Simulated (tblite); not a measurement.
# C2H8AlInO2, a cluster model of a surface site (alumina monomer): infrared bands, NMR shifts, spin-spin couplings, electronic excitations and K edges

Programs: tblite 0.8.0 and PySCF 2.14.0. All values are calculated, for the isolated system unless a continuum is named. Atoms count from 0, parts from 1.

## Step 1: The system as given

14 atoms, charge 0, multiplicity 1; geometry: distance geometry start.

## Step 2: Geometry optimisation with GFN2-xTB

The job: settings as JSON, then the geometry in Å.

```
{"job": {"kind": "relax", "xc": "GFN2-xTB", "basis": "xTB"}, "charge": 0, "multiplicity": 1}
O     -4.078080    -1.037489     0.981922
Al    -2.428997    -0.435030     1.629421
O     -2.464437     0.429592     3.298632
In    -0.767894     0.590208    -0.149159
C      0.233657    -0.830509    -1.414104
C      0.390193     2.255214     0.504642
H     -4.245929    -1.928250     0.598615
H     -1.754246     0.425509     3.932751
H      0.925694    -0.338376    -2.008485
H      0.723558    -1.540474    -0.812717
H     -0.482650    -1.310680    -2.016177
H      1.317990     2.231565     0.057114
H     -0.089472     3.127762     0.239930
H      0.529105     2.238646     1.532386
```

Level: GFN2-xTB geometry optimisation, gas phase.

Command:

```
$ OMP_NUM_THREADS=1 python cluster_run.py task.json out
```

One launch serves the whole session: the jobs run in the order shown.

**Question.** How long does this first job take on 1 thread of Arm Neoverse V2, shared host?

About 1.6 s.
